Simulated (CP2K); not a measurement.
**InH3 (SMILES [InH3]): PBE/TZV2P-MOLOPT-PBE-GTH (core potential)**

Aim: the energy change on altering one bond length of InH3 at PBE/TZV2P-MOLOPT-PBE-GTH (core potential), from 2 runs. 

Program for the calculation: CP2K 2026.2.

1 further run of the same task is left out (set aside as unsound or not needed). Runs told in other sessions of the task aren't counted.

### 1 The molecule

InH3: 4 atoms, total charge 0, spin state singlet. As SMILES, `[InH3]`. The shape is that of a PBE0-D4/def2-TZVP optimisation.

Bond lengths: In1–H2 1.724 Å, In1–H3 1.724 Å, In1–H4 1.724 Å. Angles: H2–In1–H3 120.0°, H2–In1–H4 120.0°, H3–In1–H4 120.0°.

### 2 The energy at PBE/TZV2P-MOLOPT-PBE-GTH (core potential)

molecule.xyz reads:

```xyz
4

In     0.013900    -0.015100    -0.005100
H      0.415500     1.516000     0.678200
H     -1.095600    -0.107300    -1.321400
H      0.721800    -1.454000     0.628000
```

mol.inp reads:

```
&GLOBAL
   PROJECT mol
   RUN_TYPE ENERGY
   PRINT_LEVEL MEDIUM
&END GLOBAL

&FORCE_EVAL
   METHOD QUICKSTEP
   &DFT
      BASIS_SET_FILE_NAME BASIS_MOLOPT_UZH
      POTENTIAL_FILE_NAME POTENTIAL_UZH
      &QS
         METHOD GPW
         EPS_DEFAULT 1.0E-10
      &END QS
      &MGRID
         CUTOFF 400
         REL_CUTOFF 50
         NGRIDS 4
      &END MGRID
      &POISSON
         PERIODIC NONE
         POISSON_SOLVER MULTIPOLE
      &END POISSON
      # self-consistent field
      &SCF
         SCF_GUESS ATOMIC
         EPS_SCF 1.0E-06
         MAX_SCF 80
         ADDED_MOS 3
         &DIAGONALIZATION
            ALGORITHM STANDARD
         &END DIAGONALIZATION
         &MIXING
            METHOD BROYDEN_MIXING
            ALPHA 0.3
            NBUFFER 8
         &END MIXING
      &END SCF
      # exchange and correlation
      &XC
         &XC_FUNCTIONAL PBE
         &END XC_FUNCTIONAL
      &END XC
      &PRINT
         &MOMENTS
            PERIODIC F
            REFERENCE COM
            MAX_MOMENT 1
         &END MOMENTS
         &MO ON
            ENERGIES T
            OCCUPATION_NUMBERS T
            NDIGITS 6
            &EACH
               QS_SCF 0
            &END EACH
            ADD_LAST NUMERIC
         &END MO
         &HIRSHFELD OFF
         &END HIRSHFELD
      &END PRINT
   &END DFT
   # structure
   &SUBSYS
      # box in angstrom
      &CELL
         ABC 8.8 10 9
         PERIODIC NONE
      &END CELL
      &TOPOLOGY
         COORD_FILE_NAME molecule.xyz
         COORD_FILE_FORMAT XYZ
         &CENTER_COORDINATES
         &END CENTER_COORDINATES
      &END TOPOLOGY
      &KIND In
         BASIS_SET TZV2P-MOLOPT-PBE-GTH-q13
         POTENTIAL GTH-PBE-q13
      &END KIND
      &KIND H
         BASIS_SET TZV2P-MOLOPT-PBE-GTH-q1
         POTENTIAL GTH-PBE-q1
      &END KIND
   &END SUBSYS
&END FORCE_EVAL
```

On the command line:

```bash
$ OMP_NUM_THREADS=1 cp2k.psmp -i mol.inp > mol.out 2>&1
```

The log of the run:

```text
CP2K| version string:                                       CP2K version 2026.2
[...]
 GLOBAL| Method name                                                        CP2K
[...]
 GLOBAL| Run type                                                         ENERGY
[...]
 DFT| Spin restricted Kohn-Sham (RKS) calculation                            RKS
 DFT| Multiplicity                                                             1
[...]
 DFT| Charge                                                                   0
[...]
 FUNCTIONAL| PBE:
 QS| Method:                                                                 GPW
[...]
 QS| Density cutoff [a.u.]:                                                200.0
[...]
 QS| Relative density cutoff [a.u.]:                                        25.0
[...]
                             - Atoms:                                          4
[...]
                             - Spherical basis functions:                     83
[...]
 Number of electrons:                                                         16
[...]
     1 NoMix/Diag. 0.30E+00    1.0     1.33293212       -57.7665360035 -5.78E+01
[...]
    19 Broy./Diag. 0.30E+00    1.2     0.00000029       -57.9997031821  2.18E-06
  *** SCF run converged in    19 steps ***
[...]
  Overlap energy of the core charge distribution:               0.00000010699137
  Self energy of the core charge distribution:                -94.18116924039144
  Core Hamiltonian energy:                                     29.47399471412222
  Hartree energy:                                              15.10934827797572
  Exchange-correlation energy:                                 -8.40187704084084
  Total energy:                                               -57.99970318214297
[...]
                     Mulliken Population Analysis
 #  Atom  Element  Kind  Atomic population                           Net charge
       1     In       1         12.634316                              0.365684
       2     H        2          1.122185                             -0.122185
       3     H        2          1.121197                             -0.121197
       4     H        2          1.122302                             -0.122302
 # Total charge                             16.000000                  0.000000
[...]
  Dipole moment [Debye]
    X= -0.8191787E-02 Y= -0.5457823E-03 Z= -0.8905374E-02  Total=      0.0121123
 ENERGY| Total FORCE_EVAL ( QS ) energy [hartree]            -57.999703182142973
[...]
```

It took 23 s on 1 thread of Arm Neoverse V1, shared host; peak memory 1.2 GiB.

### 3 The distorted shape, same level

gas.inp reads:

```
&GLOBAL
  PROJECT gas
  RUN_TYPE ENERGY
  PRINT_LEVEL MEDIUM
&END

&FORCE_EVAL
  METHOD QUICKSTEP
  &DFT
    BASIS_SET_FILE_NAME BASIS_MOLOPT_UZH
    POTENTIAL_FILE_NAME POTENTIAL_UZH
    CHARGE 0
    MULTIPLICITY 1
    &QS
      METHOD GPW
      EPS_DEFAULT 1.0E-10
    &END
    &MGRID
      CUTOFF 400
      REL_CUTOFF 50
      NGRIDS 4
    &END
    &POISSON
      PERIODIC NONE
      POISSON_SOLVER MULTIPOLE
    &END
    &SCF
      SCF_GUESS ATOMIC
      EPS_SCF 1.0E-06
      MAX_SCF 100
      ADDED_MOS 10
      &DIAGONALIZATION
        ALGORITHM STANDARD
      &END
      &MIXING
        METHOD BROYDEN_MIXING
        ALPHA 0.3
        NBUFFER 4
      &END
    &END
    &XC
      &XC_FUNCTIONAL PBE
      &END
    &END
    &PRINT
      &MOMENTS
        PERIODIC F
        REFERENCE COM
        MAX_MOMENT 1
      &END
      &MO ON
        ENERGIES T
        OCCUPATION_NUMBERS T
        NDIGITS 6
        &EACH
          QS_SCF 0
        &END
        ADD_LAST NUMERIC
      &END
      &HIRSHFELD OFF
      &END
    &END
  &END
  &SUBSYS
    &CELL
      ABC [angstrom] 9.4 11.1 9.5
      PERIODIC NONE
    &END
    &COORD
      In    -0.552419     1.136018    -0.511579
      H     -0.150819     2.667118     0.171721
      H     -1.661919     1.043818    -1.827879
      H      0.721800    -1.454000     0.628000
    &END
    &TOPOLOGY
      &CENTER_COORDINATES
      &END
    &END
    &KIND In
      BASIS_SET TZV2P-MOLOPT-PBE-GTH-q13
      POTENTIAL GTH-PBE-q13
    &END
    &KIND H
      BASIS_SET TZV2P-MOLOPT-PBE-GTH-q1
      POTENTIAL GTH-PBE-q1
    &END
  &END
&END
```

On the command line:

```bash
$ OMP_NUM_THREADS=1 cp2k.psmp gas.inp > gas.out
```

The log of the run:

```text
CP2K| version string:                                       CP2K version 2026.2
[...]
 GLOBAL| Method name                                                        CP2K
[...]
 GLOBAL| Run type                                                         ENERGY
[...]
 GENERATE| WARNING:: No connections detected for Hydrogen - Atom Nr:         4 !
 GENERATE|  Preliminary Number of Bonds generated:                             0
 GENERATE|  Achieved consistency in connectivity generation.
[...]
 DFT| Spin restricted Kohn-Sham (RKS) calculation                            RKS
 DFT| Multiplicity                                                             1
[...]
 DFT| Charge                                                                   0
[...]
 FUNCTIONAL| PBE:
 QS| Method:                                                                 GPW
[...]
 QS| Density cutoff [a.u.]:                                                200.0
[...]
 QS| Relative density cutoff [a.u.]:                                        25.0
[...]
                             - Atoms:                                          4
[...]
                             - Spherical basis functions:                     83
[...]
 Number of electrons:                                                         16
[...]
     1 NoMix/Diag. 0.30E+00    1.2     1.25613904       -57.7163480132 -5.77E+01
[...]
    25 Broy./Diag. 0.30E+00    1.4     0.00000063       -57.9069608912 -1.06E-06
  *** SCF run converged in    25 steps ***
[...]
  Overlap energy of the core charge distribution:               0.00000007133858
  Self energy of the core charge distribution:                -94.18116924039144
  Core Hamiltonian energy:                                     29.35764802948302
  Hartree energy:                                              15.21225090361384
  Exchange-correlation energy:                                 -8.29569065527707
  Total energy:                                               -57.90696089123308
[...]
                     Mulliken Population Analysis
 #  Atom  Element  Kind  Atomic population                           Net charge
       1     In       1         12.676966                              0.323034
       2     H        2          1.103444                             -0.103444
       3     H        2          1.102441                             -0.102441
       4     H        2          1.117149                             -0.117149
 # Total charge                             16.000000                  0.000000
[...]
  Dipole moment [Debye]
    X= -0.1109095E+01 Y=  0.2194983E+01 Z= -0.9912902E+00  Total=      2.6515470
 ENERGY| Total FORCE_EVAL ( QS ) energy [hartree]            -57.906960891233076
[...]
```

It took 34 s on 1 thread of Arm Neoverse V1, shared host; peak memory 1.2 GiB.

### 4 Summary of results

Level: PBE/TZV2P-MOLOPT-PBE-GTH (core potential).

| quantity | value |
| --- | --- |
| first shape: total energy | -57.99970 Eh |
| first shape: dipole moment | 0.01 D |
| first shape: HOMO energy | -7.00 eV |
| first shape: LUMO energy | -2.64 eV |
| first shape: HOMO–LUMO gap | 4.36 eV |
| distorted shape: total energy | -57.90696 Eh |
| distorted shape: dipole moment | 2.65 D |
| distorted shape: HOMO energy | -5.43 eV |
| distorted shape: LUMO energy | -3.51 eV |
| distorted shape: HOMO–LUMO gap | 1.92 eV |
| energy change with the In1–H4 bond stretched from 1.724 to 3.103 Å | 2.524 eV |

**Reading.** One bond (distorted shape) is far stretched, which a spin-restricted single reference describes badly; a broken-symmetry solution may lie lower. With the In1–H4 bond stretched from 1.724 to 3.103 Å the energy rises by 2.52 eV (58 kcal/mol). The first shape isn't relaxed at this level, so the change isn't measured from a minimum. A restricted reference can't describe the breaking bond well at this length.
